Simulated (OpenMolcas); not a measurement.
# SnH3S (SMILES [SH][SnH2]): a chain of runs, part 2 of 3

OpenMolcas 26.06.

## (5) A calculation of the kind “spin-orbit” at CASPT2(5,6)/ANO-R1 (sfX2C, RICD fitting, ipea shift 0.25 Eh, pt2 variant SS, 4 states averaged, second multiplicity 4) (run 4)

step4.inp reads:

```
* H3SSn CASPT2

&GATEWAY
 Coord
 5
 bohr
 S      1.70370148    -1.47874849     1.98829424
 Sn     0.24736515     0.51831408    -1.97003948
 H     -0.03478986    -3.28147162     2.06873988
 H     -3.07870401     0.57079178    -1.06860233
 H      1.16242723     3.67111425    -1.01839231
 Basis=ANO-R1
 Group=NoSym
 RICD
 AMFI
 AngMom=0.0 0.0 0.0

&SEWARD

&RASSCF
 FileOrb=$CurrDir/step2.RasOrb
 Spin=2
 Nactel=5 0 0
 Inactive=32
 Ras2=6
 CIRoot=4 4 1
 OrbListing=NoCore
 OrbAppear=Compact

&CASPT2
 Multistate=all
 NoMultistate
 Imaginary=0.2
>>> COPY $Project.JobMix JOB001

&RASSCF
 FileOrb=$CurrDir/step2.RasOrb
 Spin=4
 Nactel=5 0 0
 Inactive=32
 Ras2=6
 OrbListing=NoCore
 OrbAppear=Compact

&CASPT2
 Imaginary=0.2
>>> COPY $Project.JobMix JOB002

&RASSI
 NrOfJobIphs=2 all
 SpinOrbit
 EJob
 SOCoupling=10
```

The run is started by

```console
export MOLCAS_MEM=1860
pymolcas step4.inp > step4.log
```

Standard output:

```text
--- Start Module: gateway ---

                                              &GATEWAY

                       available to each process: 1.9 GB of memory, 1 thread

++    Symmetry information:
      ---------------------

                    Character Table for C1

                             E
                    a        1  x, y, xy, Rz, z, xz, Ry, yz, Rx, I
--

++    Basis set information:
      ----------------------

      Basis set label: S.ANO-R...4S3P1D.

      Electronic valence basis set:
      ------------------
      Associated Effective Charge  16.000000 au
      Associated Actual Charge     16.000000 au
      Nuclear Model: Finite nucleus - Gaussian distribution
        Gaussian exponent, Xi/bohr**(-2):  4.04080E+08

      Shell  nPrim  nBasis  Cartesian Spherical Contaminant
         s      17       4        X
         p      11       3        X
         d       7       1                 X

      Basis set label: SN.ANO-R...6S5P3D1F.

      Electronic valence basis set:
      ------------------
      Associated Effective Charge  50.000000 au
      Associated Actual Charge     50.000000 au
      Nuclear Model: Finite nucleus - Gaussian distribution
        Gaussian exponent, Xi/bohr**(-2):  1.90677E+08

      Shell  nPrim  nBasis  Cartesian Spherical Contaminant
         s      23       6        X
         p      18       5        X
         d      12       3                 X
         f       6       1                 X

      Basis set label: H.ANO-R...2S1P.

      Electronic valence basis set:
      ------------------
      Associated Effective Charge   1.000000 au
      Associated Actual Charge      1.000000 au
      Nuclear Model: Finite nucleus - Gaussian distribution
        Gaussian exponent, Xi/bohr**(-2):  2.12482E+09

      Shell  nPrim  nBasis  Cartesian Spherical Contaminant
         s       7       2        X
         p       4       1        X
--

++    Molecular structure info:
      -------------------------

                    ************************************************
                    **** Cartesian Coordinates / bohr, angstrom ****
                    ************************************************

     Center  Label                x              y              z                     x              y              z
        1      S1               1.703701      -1.478748       1.988294              0.901560      -0.782520       1.052160
        2      SN2              0.247365       0.518314      -1.970039              0.130900       0.274280      -1.042500
        3      H3              -0.034790      -3.281472       2.068740             -0.018410      -1.736480       1.094730
        4      H4              -3.078704       0.570792      -1.068602             -1.629180       0.302050      -0.565480
        5      H5               1.162427       3.671114      -1.018392              0.615130       1.942670      -0.538910

                    ***************************************
                    *    InterNuclear Distances / bohr    *
                    ***************************************

               1 S1            2 SN2           3 H3            4 H4            5 H5
    1 S1       0.000000
    2 SN2      4.666646        0.000000
    3 H3       2.505720        5.552452        0.000000
    4 H4       6.034620        3.446459        5.826514        0.000000
    5 H5       5.987840        3.418058        7.700790        5.253733        0.000000

                    *******************************************
                    *    InterNuclear Distances / angstrom    *
                    *******************************************

               1 S1            2 SN2           3 H3            4 H4            5 H5
    1 S1       0.000000
    2 SN2      2.469482        0.000000
    3 H3       1.325970        2.938231        0.000000
    4 H4       3.193383        1.823788        3.083258        0.000000
    5 H5       3.168628        1.808758        4.075082        2.780156        0.000000
--

            Nuclear Potential Energy            221.77088069 au

--- Stop Module: gateway /rc=_RC_ALL_IS_WELL_ ---
--- Module gateway spent 5 seconds ---

--- Start Module: seward ---

                                              &SEWARD

                       available to each process: 1.9 GB of memory, 1 thread

               SEWARD will generate:
                  Multipole Moment integrals up to order  2
                  Kinetic Energy integrals
                  Nuclear Attraction integrals (finite nuclei - Gaussian type)
                  One-Electron Hamiltonian integrals
                  Velocity integrals
                  Relativistic X2C integrals
                  Orbital angular momentum around (  0.0000   0.0000   0.0000 )
                  Velocity quadrupole around (  0.5304   0.1022  -1.1147 )
                  Atomic mean-field integrals
                  RI decomposed two-electron repulsion integrals stored Cholesky style
                   - acCD auxiliary basis
                   - CD Threshold:   1.00E-04

                   Integrals are discarded if absolute value <: 1.00E-14
                   Integral cutoff threshold is set to       <: 1.00E-16

            Nuclear Potential Energy            221.77088069 au

      Basis set specifications :
      Symmetry species         a
      Basis functions           76

--- Stop Module: seward /rc=_RC_ALL_IS_WELL_ ---
--- Module seward spent 3 seconds ---

--- Start Module: rasscf ---

                                              &RASSCF

                       available to each process: 1.9 GB of memory, 1 thread

[... 15 lines left out ...]
      Nuclear repulsion energy =  221.77088069
[... 67 lines left out ...]
                                         RASSCF iterations: Energy and convergence statistics
[... 17 lines left out ...]
      Note: transformation to natural orbitals
[... 3 lines left out ...]
      energy=   -6574.190958
[... 7 lines left out ...]
      printout of CI-coefficients larger than  0.05 for root  2
[... 1 line left out ...]
      conf/sym  111111     Coeff  Weight
[... 7 lines left out ...]
      energy=   -6574.066556
[... 7 lines left out ...]
      printout of CI-coefficients larger than  0.05 for root  4
[... 1 line left out ...]
      conf/sym  111111     Coeff  Weight
[... 9 lines left out ...]
      Natural orbitals and occupation numbers for root  2
[... 5 lines left out ...]
      Natural orbitals and occupation numbers for root  4
[... 6 lines left out ...]
++    Final optimization conditions:
[... 13 lines left out ...]
      Final state energy(ies):
[... 3 lines left out ...]
::    RASSCF root number  2 Total energy:  -6574.10790302
[... 1 line left out ...]
::    RASSCF root number  4 Total energy:  -6574.01650015
[... 96 lines left out ...]
      Dipole Moment (debye):
[... 121 lines left out ...]
      Dipole Moment (debye):
[... 120 lines left out ...]
      Dipole Moment (debye):
[... 120 lines left out ...]
      Dipole Moment (debye):
[... 92 lines left out ...]
      Natural orbitals for root   2 are written to the RASORB.2 file
[... 1 line left out ...]
      Natural orbitals for root   4 are written to the RASORB.4 file
[... 1 line left out ...]
      Spin density orbitals for root   2 are written to the SPDORB.2 file
[... 1 line left out ...]
      Spin density orbitals for root   4 are written to the SPDORB.4 file
[... 71 lines left out ...]
 Compute H0 matrices for state    1
[... 27 lines left out ...]
      Reference energy:       -6574.1909581892
[... 5 lines left out ...]
      Reference weight:           0.86156
[... 56 lines left out ...]
  FINAL CASPT2 RESULT:
[... 5 lines left out ...]
      Total energy:           -6574.6644669031
[... 29 lines left out ...]
 Compute H0 matrices for state    3
[... 27 lines left out ...]
      Reference energy:       -6574.0665560193
[... 5 lines left out ...]
      Reference weight:           0.85382
[... 53 lines left out ...]
  FINAL CASPT2 RESULT:
[... 5 lines left out ...]
      Total energy:           -6574.5760660449
[... 24 lines left out ...]
::    CASPT2 Root  1     Total energy:  -6574.73890832
[... 1 line left out ...]
::    CASPT2 Root  3     Total energy:  -6574.62580401
[... 30 lines left out ...]
      Nuclear repulsion energy =  221.77088069
[... 78 lines left out ...]
      Convergence after 35 iterations
[... 10 lines left out ...]
      printout of CI-coefficients larger than  0.05 for root  1
[... 1 line left out ...]
      conf/sym  111111     Coeff  Weight
[... 8 lines left out ...]
      *                                                    Final results                                                     *
[... 6 lines left out ...]
      RASSCF energy for state  1                  -6574.02984356
[... 12 lines left out ...]
::    RASSCF root number  1 Total energy:  -6574.02984356
[... 90 lines left out ...]
      Dipole Moment (debye):
[... 92 lines left out ...]
      Spin density orbitals for root   1 are written to the SPDORB.1 file
[... 67 lines left out ...]
 Compute H0 matrices for state    1
[... 29 lines left out ...]
      Reference energy:       -6574.0298435630
[... 5 lines left out ...]
      Reference weight:           0.87197
[... 70 lines left out ...]
 ###    WARNING: EJOB used when HEFF is available, possible                  ###
[... 72 lines left out ...]
::    RASSI State    2     Total energy:   -6574.66446690308931
[... 1 line left out ...]
::    RASSI State    4     Total energy:   -6574.57606604488501
[... 18 lines left out ...]
++ Dipole transition strengths (spin-free states):
[... 36 lines left out ...]
     All dipole oscillator differences above the tolerance of   1.00000000E-01  will be printed
[... 5 lines left out ...]
 O_p : dipole oscillator strength in velocity gauge
[... 14 lines left out ...]
 Number of problematic transitions =                     6

--

 Electric-dipole - electric-octupole not included
 Electric-dipole - magnetic-quadrupole not included

      ****************************************************************************************************
      *                                         Spin-orbit section                                       *
      ****************************************************************************************************

 Complex SO-Hamiltonian matrix elements over
 spin components of spin-free eigenstates (SFS):
 (In cm-1. Print threshold:     10.000 cm-1)
 ----------------------------------------------------------------------

  I1  S1  MS1    I2  S2  MS2    Real part    Imag part      Absolute
     3  0.5 -0.5    1  0.5 -0.5         0.000       -21.281        21.281
     3  0.5 -0.5    2  0.5  0.5       103.752       -42.051       111.950
     4  0.5  0.5    1  0.5 -0.5      -103.752       -42.051       111.950
[... 40 lines of this table left out ...]
    12  1.5  1.5    8  0.5  0.5       -98.188       -68.630       119.796
 ----------------------------------------------------------------------

       Total energies including SO-coupling:
::    SO-RASSI State    1     Total energy:   -6574.73898868718879
::    SO-RASSI State    2     Total energy:   -6574.73898868718879
::    SO-RASSI State    3     Total energy:   -6574.66455207617219
::    SO-RASSI State    4     Total energy:   -6574.66455207617219
::    SO-RASSI State    5     Total energy:   -6574.62574919393865
::    SO-RASSI State    6     Total energy:   -6574.62574919393865
::    SO-RASSI State    7     Total energy:   -6574.57604877005269
::    SO-RASSI State    8     Total energy:   -6574.57604877005269
::    SO-RASSI State    9     Total energy:   -6574.55662392289014
::    SO-RASSI State   10     Total energy:   -6574.55662392289014
::    SO-RASSI State   11     Total energy:   -6574.55653351647925
::    SO-RASSI State   12     Total energy:   -6574.55653351647925

   Eigenvalues of complex Hamiltonian:
   -----------------------------------
  (Shifted by EMIN (a.u.) =      -6574.7389083168)

 SO State       Relative EMIN(au)   Rel lowest level(eV)    D:o, cm**(-1)

     1            -0.0000803704        0.0000000000              0.0000
     2            -0.0000803704        0.0000000000              0.0000
     3             0.0743562407        2.0255233732          16336.9478
[... 8 lines of this table left out ...]
    12             0.1823748004        4.9648581227          40044.2813

 Weights of the five most important spin-orbit-free states for each spin-orbit state.

 SO State  Total energy (au)           Spin-free states, spin, and weights
 -------------------------------------------------------------------------------------------------------
    1        -0.000080       1 0.5  0.9994    3 0.5  0.0004    4 0.5  0.0001    5 1.5  0.0001    2 0.5  0.0000
    2        -0.000080       1 0.5  0.9994    3 0.5  0.0004    4 0.5  0.0001    5 1.5  0.0001    2 0.5  0.0000
    3         0.074356       2 0.5  0.9989    5 1.5  0.0006    3 0.5  0.0003    4 0.5  0.0002    1 0.5  0.0000
[... 8 lines of this table left out ...]
   12         0.182375       5 1.5  0.9983    4 0.5  0.0010    2 0.5  0.0006    1 0.5  0.0001    3 0.5  0.0000
 -------------------------------------------------------------------------------------------------------

      ****************************************************************************************************
      *                                    Special properties section                                    *
      ****************************************************************************************************

++ Dipole transition strengths (SO states):
   ----------------------------------------
        for osc. strength at least   1.00000000E-05

      From   To        Osc. strength     Einstein coefficients Ax, Ay, Az (sec-1)    Total A (sec-1)
     -----------------------------------------------------------------------------------------------
         1    3       4.45931863E-02  6.85815494E+04  1.98121887E+05  7.67205473E+06  7.93875817E+06
         1    4       5.98399325E-05  9.28510728E+02  2.71682359E+02  9.45288627E+03  1.06530794E+04
         1    5       1.50410651E-02  4.09857222E+06  6.68057288E+05  1.43042487E+06  6.19705438E+06
[... 22 lines of this table left out ...]
         6    8       1.48623253E-04  9.05779524E+03  2.61479557E+03  1.22949257E+02  1.17955401E+04
     -----------------------------------------------------------------------------------------------
--

++ Velocity transition strengths (SO states):
   ------------------------------------------
        for osc. strength at least   1.00000000E-05

      From   To        Osc. strength     Einstein coefficients Ax, Ay, Az (sec-1)    Total A (sec-1)
     -----------------------------------------------------------------------------------------------
         1    3       3.20896112E-02  1.62356890E+05  2.26149069E+04  5.52782166E+06  5.71279346E+06
         1    4       1.25970883E-04  4.36041734E+03  3.05481429E+02  1.77602264E+04  2.24261251E+04
         1    5       3.87088191E-02  1.37940907E+07  1.34537318E+06  8.08918535E+05  1.59483824E+07
[... 26 lines of this table left out ...]
         8   12       6.51462833E-05  3.14415857E+02  1.59181678E+02  3.23568753E+02  7.97166288E+02
     -----------------------------------------------------------------------------------------------
--

++ Length and velocity gauge comparison (SO states):

 --------------------------------------------------
 A comparison between the dipole oscillator strengths in
 length and velocity gauge will be performed

     All dipole oscillator differences above the tolerance of   1.00000000E-01  will be printed

 Due to basis set deficiency these oscillator may be problematic

 The tolerance is defined as ABS(1-O_l/O_v)
 O_l : dipole oscillator strength in length gauge
 O_p : dipole oscillator strength in velocity gauge
 --------------------------------------------------

  Problematic transitions have been found

      From   To       Difference (%) Osc. st. (len.) Osc. st. (vel.)
     ---------------------------------------------------------------
         1    3            38.964558  4.45931863E-02  3.20896112E-02
         1    4            52.497013  5.98399325E-05  1.25970883E-04
         1    5            61.143054  1.50410651E-02  3.87088191E-02
[... 19 lines of this table left out ...]
         5    7            93.751072  1.48623253E-04  2.37838012E-03
         5    8      --------------- below threshold  7.33390108E-05
         6    7      --------------- below threshold  7.33390108E-05
         6    8            93.751072  1.48623253E-04  2.37838012E-03
         7   11      --------------- below threshold  6.51462833E-05
         8   12      --------------- below threshold  6.51462833E-05
     ---------------------------------------------------------------

 Number of problematic transitions =                    28

--

 Electric-dipole - electric-octupole not included
--- Stop Module: rassi /rc=_RC_ALL_IS_WELL_ ---

.##################.
.# Happy landing! #.
.##################.

    Timing: Wall=22.23 User=20.27 System=1.72
```

Run time: 23 s. Hardware: 1 thread of Arm Neoverse V2, shared host; peak memory 0.27 GiB.

The roots found:

| excited state | energy (eV) | strength | label |
| --- | --- | --- | --- |
| 1 | 2.026 | 0.0446 | doublet |
| 2 | 3.078 | 0.0150 | doublet |
| 3 | 4.431 | 0.0408 | doublet |
| 4 | 4.960 | 0.0000 | quartet |

## (6) The vertical excitations at CASPT2(5,6)/ANO-R1 (sfX2C, RICD fitting, ipea shift 0.25 Eh, pt2 variant XMS, real shift 0.3 Eh, 6 states averaged) (run 5)

step5.inp reads:

```
&GATEWAY
  Coord
  5
  bohr
  S      1.70370148    -1.47874849     1.98829424
  Sn     0.24736515     0.51831408    -1.97003948
  H     -0.03478986    -3.28147162     2.06873988
  H     -3.07870401     0.57079178    -1.06860233
  H      1.16242723     3.67111425    -1.01839231
  Basis=ANO-R1
  Group=NoSym
  RICD

&SEWARD

&RASSCF
  FileOrb=$CurrDir/step2.RasOrb
  Spin=2
  Nactel=5 0 0
  Inactive=32
  Ras2=6
  CIRoot=6 6 1
  OrbListing=NoCore
  OrbAppear=Compact

&CASPT2
  XMultistate=all
  IPEA=0.25
  Shift=0.3
```

The run is started by

```console
export MOLCAS_MEM=1860
pymolcas step5.inp > step5.log
```

Standard output, cut to the lines that bear on the results:

```text
[...]
      Basis functions           76
[...]
      Number of active orbitals                  6
[...]
      Spin quantum number                      0.5
[...]
      Active orbitals                            6
[...]
      Number of CSFs                           210
[...]
      Number of root(s) required                 6
[...]
      Convergence after 29 iterations
[...]
      Natural orbitals and occupation numbers for root  1
      sym 1:   1.961058   1.980063   1.004780   0.012902   0.031975   0.009222
      Natural orbitals and occupation numbers for root  2
      sym 1:   1.966985   1.016732   1.942630   0.032014   0.037671   0.003969
      Natural orbitals and occupation numbers for root  3
      sym 1:   1.024388   1.975444   1.916311   0.025647   0.048372   0.009839
[...]
::    RASSCF root number  1 Total energy:  -6574.18959874
::    RASSCF root number  2 Total energy:  -6574.11033320
[...]
      Total electronic charge=   69.000000
      Total            charge=   -0.000000
[...]
::    XMS-CASPT2 Root  3     Total energy:  -6574.62786564
::    XMS-CASPT2 Root  4     Total energy:  -6574.57863995
::    XMS-CASPT2 Root  5     Total energy:  -6574.51403976
::    XMS-CASPT2 Root  6     Total energy:  -6574.50383663
[...]
```

Run time: 21 s. Hardware: 1 thread of Arm Neoverse V2, shared host; peak memory 0.27 GiB.

The roots found:

| excited state | energy (eV) |
| --- | --- |
| 1 | 2.004 |
| 2 | 3.053 |
| 3 | 4.393 |
| 4 | 6.151 |
| 5 | 6.428 |

## (7) Energy and gradient at CASSCF(5,6)/ANO-R1 (sfX2C, RICD fitting, root 2, 4 states averaged) (run 6)

step6.input reads:

```
&GATEWAY
Coord
5
bohr
S      1.70370148    -1.47874849     1.98829424
Sn     0.24736515     0.51831408    -1.97003948
H     -0.03478986    -3.28147162     2.06873988
H     -3.07870401     0.57079178    -1.06860233
H      1.16242723     3.67111425    -1.01839231
Basis
ANO-R1
Group
NoSym
RICD
&SEWARD
&RASSCF
FileOrb
$CurrDir/step2.RasOrb
Spin
2
Nactel
5 0 0
Inactive
32
Ras2
6
CIRoot
4 4 1
RlxRoot
2
OrbListing
NoCore
OrbAppear
Compact
&ALASKA
```

The run is started by

```console
export MOLCAS_MEM=1860
pymolcas step6.input > step6.log
```

Standard output, cut to the lines that bear on the results:

```text
[...]
      Basis functions           76
[...]
      Number of active orbitals                  6
[...]
      Spin quantum number                      0.5
[...]
      Active orbitals                            6
[...]
      Number of CSFs                           210
[...]
      Number of root(s) required                 4
[...]
      Convergence after  4 iterations
[...]
      Natural orbitals and occupation numbers for root  1
      sym 1:   1.960551   1.976092   1.004449   0.016966   0.031954   0.009989
      Natural orbitals and occupation numbers for root  2
      sym 1:   1.964693   1.024263   1.927161   0.044258   0.036417   0.003208
      Natural orbitals and occupation numbers for root  3
      sym 1:   1.018887   1.975690   1.921195   0.023550   0.047182   0.013495
      Natural orbitals and occupation numbers for root  4
      sym 1:   1.926360   1.726869   0.324454   0.983175   0.034160   0.004981
[...]
::    RASSCF root number  1 Total energy:  -6574.19095819
::    RASSCF root number  2 Total energy:  -6574.10790302
::    RASSCF root number  3 Total energy:  -6574.06655602
::    RASSCF root number  4 Total energy:  -6574.01650015
[...]
      Total electronic charge=   69.000000
      Total            charge=   -0.000000
[...]
```

Run time: 20 s. Hardware: 1 thread of Arm Neoverse V2, shared host; peak memory 0.27 GiB.

The roots found:

| excited state | energy (eV) |
| --- | --- |
| 1 | 2.260 |
| 2 | 3.385 |
| 3 | 4.747 |

(Continued in part 3 of 3.)
